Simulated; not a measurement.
**ThP3 (AuCu3 type): a single-point run**

The task is a single-point run on ThP3 (AuCu3 type). The structure is shown as the input types it.

Method: DFT PBEsol, scalar-relativistic, plane waves, PAW.

## Step 1: The system as given

Symmetry: Pm-3m, No. 221, cubic system. Conventional cell: a = 4.149 Å, b = 4.149 Å, c = 4.149 Å, α = 90.00°, β = 90.00°, γ = 90.00°. Th (site symmetry m-3m) has 12 P at 2.93 Å as nearest neighbours. Around P (site symmetry 4/mmm) lie 4 Th at 2.93 Å and 8 P at 2.93 Å.

As a file:

```cif
data_structure
_symmetry_space_group_name_H-M 'P 1'
_symmetry_Int_Tables_number 1
_cell_length_a 4.1487
_cell_length_b 4.1487
_cell_length_c 4.1487
_cell_angle_alpha 90.000
_cell_angle_beta 90.000
_cell_angle_gamma 90.000
_cell_volume 71.41
loop_
_atom_site_label
_atom_site_type_symbol
_atom_site_fract_x
_atom_site_fract_y
_atom_site_fract_z
_atom_site_occupancy
Th1 Th 0.00000 0.00000 0.00000 1
P1 P 0.00000 0.50000 0.50000 1
P2 P 0.50000 0.50000 0.00000 1
P3 P 0.50000 0.00000 0.50000 1
```

## Step 2: Input and run

Input file input.yaml:

```yaml
crystal:
  lattice:
    - [4.1487487721, 0.0, 0.0]
    - [0.0, 4.1487487721, 0.0]
    - [0.0, 0.0, 4.1487487721]
  atoms:
    - { symbol: Th, position: [0.0, 0.0, 0.0] }
    - { symbol: P, position: [0.0, 0.5, 0.5] }
    - { symbol: P, position: [0.5, 0.5, 0.0] }
    - { symbol: P, position: [0.5, 0.0, 0.5] }
basis:
  ecutwfc: "120 eV"
  ecutrho_ratio: 4
kpoints:
  mp_grid: { grid: [8, 8, 8] }
hamiltonian:
  xc: pbesol
scf:
  occupations: { method: gaussian, width: 0.05 }
  max_iter: 100
output:
  forces: true
  stress: true
```

Started as:

```console
> dft run input.yaml --threads 4 --pin off --max-ram 4096MiB --backend cpu --events-out ev --progress --plain --runs-dir out
```

Q: Will this input give a usable result? If not, why, and what should change?

The run converged and reported no error, with warnings (cutoff below recommended). Its log warns: «basis.ecutwfc = 120 eV is below the records' recommended 420 eV ...»

Look at the input: basis.ecutwfc is 120 eV. The basis cutoff is far too low: the plane waves can't represent the orbitals near the cores. The potentials' recommended cutoff is 420 eV.

To check: set basis.ecutwfc to 420.

Of two timed runs behind this (inputs of 4 atoms), the shorter took 0.35 s of wall time and the longer 0.8 s, on 4 threads of Arm Neoverse V2. For example: PBEsol single point, 0.8 s. The hosts were shared, and the program was a development build.
